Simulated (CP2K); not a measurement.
**doublet [CHBrCl2]+, step by step**

We compute a series of 9 runs (UBLYP/def2-SVP, BLYP/def2-SVPD, UBLYP/def2-SVPD, BLYP/def2-TZVP, UBLYP/def2-TZVP, BLYP/def2-TZVPD, UBLYP/def2-TZVPD, BLYP/def2-QZVP, and more) of CHBrCl2. 

The calculation is run with CP2K 2026.2.

1 further run of the same task is left out (set aside as unsound or not needed).

## (1) The molecule

[CHBrCl2]+: 5 atoms, total charge +1, spin state doublet. SMILES of the parent species: `ClC(Cl)Br`. The coordinates come from a GFN2-xTB relaxation. That shape belongs to the parent species and isn't relaxed for this state.

Bond lengths: Cl1–C2 1.771 Å, C2–Cl3 1.770 Å, C2–Br4 1.949 Å, C2–H5 1.090 Å. Angles: Cl1–C2–Cl3 110.5°, Cl1–C2–Br4 110.6°, Cl3–C2–Br4 110.7°, Cl1–C2–H5 109.0°, Cl3–C2–H5 109.1°, Br4–C2–H5 106.9°.

## (2) Energy and gradient at UBLYP/def2-SVP (run 1)

Input file job.inp:

```
&GLOBAL
 PROJECT job
 RUN_TYPE ENERGY_FORCE
 PRINT_LEVEL MEDIUM
&END GLOBAL
&FORCE_EVAL
 METHOD QUICKSTEP
 &DFT
  BASIS_SET_FILE_NAME ./def2_svp.basis
  POTENTIAL_FILE_NAME POTENTIAL
  CHARGE 1
  MULTIPLICITY 2
  LSD T
  # Quickstep
  &QS
   METHOD GAPW
   EPS_DEFAULT 1.0E-10
  &END QS
  # plane-wave cutoff in Ry
  &MGRID
   CUTOFF 280
   REL_CUTOFF 50
   NGRIDS 4
  &END MGRID
  &POISSON
   PERIODIC NONE
   POISSON_SOLVER WAVELET
  &END POISSON
  # self-consistent field
  &SCF
   SCF_GUESS ATOMIC
   EPS_SCF 1.0E-06
   MAX_SCF 40
   &OT
    MINIMIZER DIIS
    PRECONDITIONER FULL_SINGLE_INVERSE
   &END OT
   &OUTER_SCF
    EPS_SCF 1.0E-06
    MAX_SCF 8
   &END OUTER_SCF
  &END SCF
  # exchange and correlation
  &XC
   &XC_FUNCTIONAL BLYP
   &END XC_FUNCTIONAL
  &END XC
  &PRINT
   &MOMENTS
    PERIODIC F
    REFERENCE COM
    MAX_MOMENT 1
   &END MOMENTS
   &MO_CUBES
    NLUMO 5
    NHOMO -1
    WRITE_CUBE F
   &END MO_CUBES
   &HIRSHFELD OFF
   &END HIRSHFELD
  &END PRINT
 &END DFT
 # atoms, cell and kinds
 &SUBSYS
  &CELL
   ABC 11.1 11.1 11.1
   PERIODIC NONE
  &END CELL
  &COORD
   Cl    -0.551900     0.143290     1.658240
   C      0.087750     0.099920     0.007850
   Cl     1.215100    -1.250720    -0.185340
   Br    -1.363710    -0.025780    -1.286290
   H      0.612750     1.033290    -0.194460
  &END COORD
  &TOPOLOGY
   &CENTER_COORDINATES
   &END CENTER_COORDINATES
  &END TOPOLOGY
  &KIND Cl
   BASIS_SET def2-SVP
   POTENTIAL ALL
  &END KIND
  &KIND C
   BASIS_SET def2-SVP
   POTENTIAL ALL
  &END KIND
  &KIND Br
   BASIS_SET def2-SVP
   POTENTIAL ALL
  &END KIND
  &KIND H
   BASIS_SET def2-SVP
   POTENTIAL ALL
  &END KIND
 &END SUBSYS
 &PRINT
  &FORCES ON
  &END FORCES
 &END PRINT
&END FORCE_EVAL
```

Launch:

```sh
$ OMP_NUM_THREADS=2 cp2k.psmp -i job.inp -o job.out
```

The program printed:

```text
CP2K| version string:                                       CP2K version 2026.2
 CP2K| Input file name                                                   job.inp

 GLOBAL| Basis set file name                                    ./def2_svp.basis
 GLOBAL| Potential file name                                           POTENTIAL
 GLOBAL| Coordinate file name                                      __STD_INPUT__
 GLOBAL| Method name                                                        CP2K
 GLOBAL| Project name                                                        job
 GLOBAL| Run type                                                   ENERGY_FORCE
 GLOBAL| FFT library                                                       FFTW3
 GLOBAL| Diagonalization library                                       ScaLAPACK
 GLOBAL| Global print level                                               MEDIUM
 GLOBAL| Total number of message passing processes                             1
 GLOBAL| Number of threads for this process                                    2
 GLOBAL| CPU model name                                                  UNKNOWN

 CELL| Volume [angstrom^3]:                                          1367.631000
 CELL| Vector a [angstrom]:      11.100     0.000     0.000   |a| =    11.100000
 CELL| Vector b [angstrom]:       0.000    11.100     0.000   |b| =    11.100000
 CELL| Vector c [angstrom]:       0.000     0.000    11.100   |c| =    11.100000
 CELL| Angle (b,c), alpha [degree]:                                    90.000000
 CELL| Angle (a,c), beta  [degree]:                                    90.000000
 CELL| Angle (a,b), gamma [degree]:                                    90.000000
 CELL| Numerically orthorhombic:                                             YES
 CELL| Periodicity                                                          NONE

 GENERATE|  Preliminary Number of Bonds generated:                             0
 GENERATE|  Achieved consistency in connectivity generation.

 DFT| Spin unrestricted (spin-polarized) Kohn-Sham calculation               UKS
 DFT| Multiplicity                                                             2
 DFT| Number of spin states                                                    2
 DFT| Charge                                                                   1
 DFT| Self-interaction correction (SIC)                                       NO
 DFT| Cutoffs: density                                              1.000000E-10
 DFT|          gradient                                             1.000000E-10
 DFT|          tau                                                  1.000000E-10
 DFT|          cutoff_smoothing_range                               0.000000E+00
 DFT| XC density smoothing                                                  NONE
 DFT| XC derivatives                                                          PW

 FUNCTIONAL| BECKE88:
 FUNCTIONAL| LYP:

 QS| Method:                                                                GAPW
 QS| Density plane wave grid type                        NON-SPHERICAL FULLSPACE
 QS| Number of grid levels:                                                    4
 QS| Density cutoff [a.u.]:                                                140.0
 QS| Multi grid cutoff [a.u.]: 1) grid level                               140.0
 QS|                           2) grid level                                46.7
 QS|                           3) grid level                                15.6
 QS|                           4) grid level                                 5.2
 QS| Grid level progression factor:                                          3.0
 QS| Relative density cutoff [a.u.]:                                        25.0
 QS| Interaction thresholds: eps_pgf_orb:                                1.0E-05
 QS|                         eps_filter_matrix:                          0.0E+00
 QS|                         eps_core_charge:                            1.0E-12
 QS|                         eps_rho_gspace:                             1.0E-10
 QS|                         eps_rho_rspace:                             1.0E-10
 QS|                         eps_gvg_rspace:                             1.0E-05
 QS|                         eps_ppl:                                    1.0E-02
 QS|                         eps_ppnl:                                   1.0E-07
 QS| GAPW|      One center basis from orbital basis primitives
 QS| GAPW|                   eps_fit:                                    1.0E-04
 QS| GAPW|                   eps_iso:                                    1.0E-12
 QS| GAPW|                   eps_svd:                                    1.0E-08
 QS| GAPW|                   eps_cpc:                                    1.0E-10
 QS| GAPW|   atom-r-grid: quadrature:                                     GC_LOG
 QS| GAPW|      atom-s-grid:  max l :                                          4
 QS| GAPW|      max_l_rho0 :                                                   2

 ATOMIC KIND INFORMATION

  1. Atomic kind: Cl                                    Number of atoms:       2

     Orbital Basis Set                                                  def2-SVP

       Number of orbital shell sets:                                           8
       Number of orbital shells:                                               8
       Number of primitive Cartesian functions:                               18
[... 230 lines left out ...]
  Step     Update method      Time    Convergence         Total energy    Change
[... 18 lines left out ...]
  Core Hamiltonian energy:                                  -2611.93072146491477
  Hartree energy:                                             252.76281013489844
  Exchange-correlation energy:                                -27.06295178301696
[... 4 lines left out ...]
  Total energy:                                             -3531.66942039578589
[... 1 line left out ...]
  outer SCF iter =    1 RMS gradient =   0.20E-02 energy =      -3531.6694203958
[... 13 lines left out ...]
  Step     Update method      Time    Convergence         Total energy    Change
[... 18 lines left out ...]
  Core Hamiltonian energy:                                  -1214.12484779961324
  Hartree energy:                                             385.04325799588759
  Exchange-correlation energy:                                -28.64423765514324
[... 4 lines left out ...]
  Total energy:                                             -2311.32617158575931
[... 1 line left out ...]
  outer SCF iter =    2 RMS gradient =   0.16E+02 energy =      -2311.3261715858
[... 13 lines left out ...]
  Step     Update method      Time    Convergence         Total energy    Change
[... 18 lines left out ...]
  Core Hamiltonian energy:                                  -2330.07058069748655
  Hartree energy:                                             299.24160539781468
  Exchange-correlation energy:                                -25.40940563562394
[... 4 lines left out ...]
  Total energy:                                             -3316.01803489577560
[... 1 line left out ...]
  outer SCF iter =    3 RMS gradient =   0.24E+00 energy =      -3316.0180348958
[... 13 lines left out ...]
  Step     Update method      Time    Convergence         Total energy    Change
[... 18 lines left out ...]
  Core Hamiltonian energy:                                  -2609.42181226460252
  Hartree energy:                                             249.43059829943627
  Exchange-correlation energy:                                -26.84068453146993
[... 4 lines left out ...]
  Total energy:                                             -3526.76355471859324
[... 1 line left out ...]
  outer SCF iter =    4 RMS gradient =   0.60E-02 energy =      -3526.7635547186
[... 13 lines left out ...]
  Step     Update method      Time    Convergence         Total energy    Change
[... 18 lines left out ...]
  Core Hamiltonian energy:                                  -1869.78299964357529
  Hartree energy:                                             331.01445501421955
  Exchange-correlation energy:                                -27.29656265884252
[... 4 lines left out ...]
  Total energy:                                             -2910.81585435033594
[... 1 line left out ...]
  outer SCF iter =    5 RMS gradient =   0.15E+02 energy =      -2910.8158543503
[... 13 lines left out ...]
  Step     Update method      Time    Convergence         Total energy    Change
[... 18 lines left out ...]
  Core Hamiltonian energy:                                  -2609.19620063125058
  Hartree energy:                                             246.52304147518925
  Exchange-correlation energy:                                -26.31530379530226
[... 4 lines left out ...]
  Total energy:                                             -3522.07133432056571
[... 1 line left out ...]
  outer SCF iter =    6 RMS gradient =   0.42E-02 energy =      -3522.0713343206
[... 13 lines left out ...]
  Step     Update method      Time    Convergence         Total energy    Change
[... 7 lines left out ...]
  Leaving inner SCF loop after reaching    40 steps.

  Electronic density on regular grids:        -41.9532539153       33.0467460847
  Core density on regular grids:               76.0000000000       -0.0000000000
  Hard and soft densities (Lebedev):          -76.8122370148      -43.7654899480
  Total Rho_soft + Rho1_hard - Rho1_soft      -75.0000009821
  Total charge density (r-space):               0.9999990179
  Total Rho_soft + Rho0_soft (g-space):         0.9999989271

  Overlap energy of the core charge distribution:               0.00000100067574
  Self energy of the core charge distribution:              -1119.34031321734074
  Core Hamiltonian energy:                                  -2107.30041273240704
  Hartree energy:                                             299.33521713207080
  Exchange-correlation energy:                                -26.73161482600839

  GAPW| Exc from hard and soft atomic rho1:                  -109.49663572223223
  GAPW| local Eh = 1 center integrals:                        -36.18429234767811

  Total energy:                                             -3099.71805071292010

  outer SCF iter =    7 RMS gradient =   0.46E+01 energy =      -3099.7180507129

  ----------------------------------- OT ---------------------------------------
  Minimizer      : DIIS                : direct inversion
                                         in the iterative subspace
                                         using   7 DIIS vectors
                                         safer DIIS on
  Preconditioner : FULL_SINGLE_INVERSE : inversion of
                                         H + eS - 2*(Sc)(c^T*H*c+const)(Sc)^T
  Precond_solver : DEFAULT
  stepsize       :    0.08000000                  energy_gap     :    0.08000000
  eps_taylor     :   0.10000E-15                  max_taylor     :             4
  ----------------------------------- OT ---------------------------------------

  Step     Update method      Time    Convergence         Total energy    Change
  ------------------------------------------------------------------------------
     1 OT DIIS     0.80E-01    2.0     0.87955360     -2735.0381783148  3.65E+02
     2 OT DIIS     0.80E-01    1.0     0.73107110     -3124.0997865962 -3.89E+02
     3 OT DIIS     0.80E-01    1.0     0.56723679     -2491.6728331020  6.32E+02
[... 36 lines of this table left out ...]
    40 OT DIIS     0.80E-01    1.1     0.00425083     -3521.3533665528 -4.51E-02

  Leaving inner SCF loop after reaching    40 steps.

  Electronic density on regular grids:        -40.1565939427       34.8434060573
  Core density on regular grids:               76.0000000000       -0.0000000000
  Hard and soft densities (Lebedev):          -77.7228375812      -42.8794301149
  Total Rho_soft + Rho1_hard - Rho1_soft      -75.0000014090
  Total charge density (r-space):               0.9999985910
  Total Rho_soft + Rho0_soft (g-space):         0.9999988979

  Overlap energy of the core charge distribution:               0.00000100067574
  Self energy of the core charge distribution:              -1119.34031321734074
  Core Hamiltonian energy:                                  -2603.62625995875487
  Hartree energy:                                             257.03955237257287
  Exchange-correlation energy:                                -26.44479673956085

  GAPW| Exc from hard and soft atomic rho1:                  -125.96111523078253
  GAPW| local Eh = 1 center integrals:                         96.97956522043008

  Total energy:                                             -3521.35336655276024

  outer SCF iter =    8 RMS gradient =   0.43E-02 energy =      -3521.3533665528

  ----------------------------------- OT ---------------------------------------
  Minimizer      : DIIS                : direct inversion
                                         in the iterative subspace
                                         using   7 DIIS vectors
                                         safer DIIS on
  Preconditioner : FULL_SINGLE_INVERSE : inversion of
                                         H + eS - 2*(Sc)(c^T*H*c+const)(Sc)^T
  Precond_solver : DEFAULT
  stepsize       :    0.08000000                  energy_gap     :    0.08000000
  eps_taylor     :   0.10000E-15                  max_taylor     :             4
  ----------------------------------- OT ---------------------------------------

  Step     Update method      Time    Convergence         Total energy    Change
  ------------------------------------------------------------------------------
     1 OT DIIS     0.80E-01    2.1     0.23636479     -3521.7245229957 -3.71E-01
     2 OT DIIS     0.80E-01    1.1     7.26217643     -3137.4506609812  3.84E+02
     3 OT DIIS     0.80E-01    1.0     7.42946942     -3354.7243880934 -2.17E+02
[... 36 lines of this table left out ...]
    40 OT DIIS     0.80E-01    1.0     8.16400947     -2916.7459405236 -3.32E+01

  Leaving inner SCF loop after reaching    40 steps.

  Electronic density on regular grids:        -41.1725041255       33.8274958745
  Core density on regular grids:               76.0000000000       -0.0000000000
  Hard and soft densities (Lebedev):          -77.9565480606      -44.1290516627
  Total Rho_soft + Rho1_hard - Rho1_soft      -75.0000005233
  Total charge density (r-space):               0.9999994767
  Total Rho_soft + Rho0_soft (g-space):         0.9999987816

  Overlap energy of the core charge distribution:               0.00000100067574
  Self energy of the core charge distribution:              -1119.34031321734074
  Core Hamiltonian energy:                                  -1918.74518325260897
  Hartree energy:                                             278.73822478891680
  Exchange-correlation energy:                                -27.04096603331896

  GAPW| Exc from hard and soft atomic rho1:                  -108.84012997981269
  GAPW| local Eh = 1 center integrals:                        -21.51757383010461

  Total energy:                                             -2916.74594052359362

  outer SCF iter =    9 RMS gradient =   0.82E+01 energy =      -2916.7459405236
  outer SCF loop FAILED to converge after    9 iterations or  360 steps

 *******************************************************************************
 *   ___                                                                       *
 *  /   \                                                                      *
 * [ABORT]                                                                     *
 *  \___/     SCF run NOT converged. To continue the calculation regardless,   *
 *    |             please set the keyword IGNORE_CONVERGENCE_FAILURE.         *
 *  O/|                                                                        *
 * /| |                                                                        *
 * / \                                                            qs_scf.F:702 *
 *******************************************************************************

 ===== Routine Calling Stack =====

            4 scf_env_do_scf
            3 qs_energies
            2 qs_forces
            1 CP2K

Program received signal SIGABRT: Process abort signal.
```

It took 6.1 min on 2 threads of Arm Neoverse V2, shared host; peak memory 1 GiB.

No converged result was reached.

## (3) Singlet neutral CHBrCl2: energy and gradient at BLYP/def2-SVPD (run 2)

Input file molecule.inp:

```
&GLOBAL
  PROJECT molecule
  RUN_TYPE ENERGY_FORCE
  PRINT_LEVEL MEDIUM
&END GLOBAL

&FORCE_EVAL
  METHOD QUICKSTEP
  &DFT
    BASIS_SET_FILE_NAME ./def2_svpd.basis
    POTENTIAL_FILE_NAME POTENTIAL
    CHARGE 0
    MULTIPLICITY 1
    ! Quickstep
    &QS
      METHOD GAPW
      EPS_DEFAULT 1.0E-10
    &END QS
    ! plane-wave cutoff in Ry
    &MGRID
      CUTOFF 280
      REL_CUTOFF 50
      NGRIDS 4
    &END MGRID
    ! cluster boundary conditions
    &POISSON
      PERIODIC NONE
      POISSON_SOLVER WAVELET
    &END POISSON
    &SCF
      SCF_GUESS ATOMIC
      EPS_SCF 1.0E-06
      MAX_SCF 150
      ADDED_MOS 5
      &DIAGONALIZATION
        ALGORITHM STANDARD
      &END DIAGONALIZATION
      &MIXING
        METHOD BROYDEN_MIXING
        ALPHA 0.2
        NBUFFER 8
      &END MIXING
    &END SCF
    &XC
      &XC_FUNCTIONAL BLYP
      &END XC_FUNCTIONAL
    &END XC
    ! extra output
    &PRINT
      &MOMENTS
        PERIODIC F
        REFERENCE COM
        MAX_MOMENT 1
      &END MOMENTS
      &MO ON
        ENERGIES T
        OCCUPATION_NUMBERS T
        NDIGITS 6
        &EACH
          QS_SCF 0
        &END EACH
        ADD_LAST NUMERIC
      &END MO
      &HIRSHFELD OFF
      &END HIRSHFELD
    &END PRINT
  &END DFT
  &SUBSYS
    ! box in angstrom
    &CELL
      ABC [angstrom] 11.1 11.1 11.1
      PERIODIC NONE
    &END CELL
    &COORD
      Cl    -0.551900     0.143290     1.658240
      C      0.087750     0.099920     0.007850
      Cl     1.215100    -1.250720    -0.185340
      Br    -1.363710    -0.025780    -1.286290
      H      0.612750     1.033290    -0.194460
    &END COORD
    &TOPOLOGY
      &CENTER_COORDINATES
      &END CENTER_COORDINATES
    &END TOPOLOGY
    &KIND Cl
      BASIS_SET def2-SVPD
      POTENTIAL ALL
    &END KIND
    &KIND C
      BASIS_SET def2-SVPD
      POTENTIAL ALL
    &END KIND
    &KIND Br
      BASIS_SET def2-SVPD
      POTENTIAL ALL
    &END KIND
    &KIND H
      BASIS_SET def2-SVPD
      POTENTIAL ALL
    &END KIND
  &END SUBSYS
  ! extra output
  &PRINT
    &FORCES ON
    &END FORCES
  &END PRINT
&END FORCE_EVAL
```

Launch:

```sh
$ OMP_NUM_THREADS=2 cp2k.psmp -i molecule.inp > molecule.out 2>&1
```

The program printed, cut to the lines that bear on the results:

```text
[...]
 DFT| Charge                                                                   0
[...]
 FUNCTIONAL| BECKE88:
 FUNCTIONAL| LYP:
 QS| Method:                                                                GAPW
[...]
 QS| Density cutoff [a.u.]:                                                140.0
[...]
 QS| Relative density cutoff [a.u.]:                                        25.0
[...]
                             - Atoms:                                          5
[...]
                             - Spherical basis functions:                    123
[...]
 Number of electrons:                                                         76
[...]
  *** SCF run converged in    44 steps ***
[...]
  Overlap energy of the core charge distribution:               0.00000100067574
  Self energy of the core charge distribution:              -1119.34031321734074
  Core Hamiltonian energy:                                  -2612.44533702338913
  Hartree energy:                                             251.74149923736621
  Exchange-correlation energy:                                -27.42645920325438
[...]
 ENERGY| Total FORCE_EVAL ( QS ) energy [hartree]          -3532.635913848157088
[...]
```

It took 39 s on 2 threads of Arm Neoverse V2, shared host; peak memory 1.4 GiB.

(Part 1 of 3 ends here.)
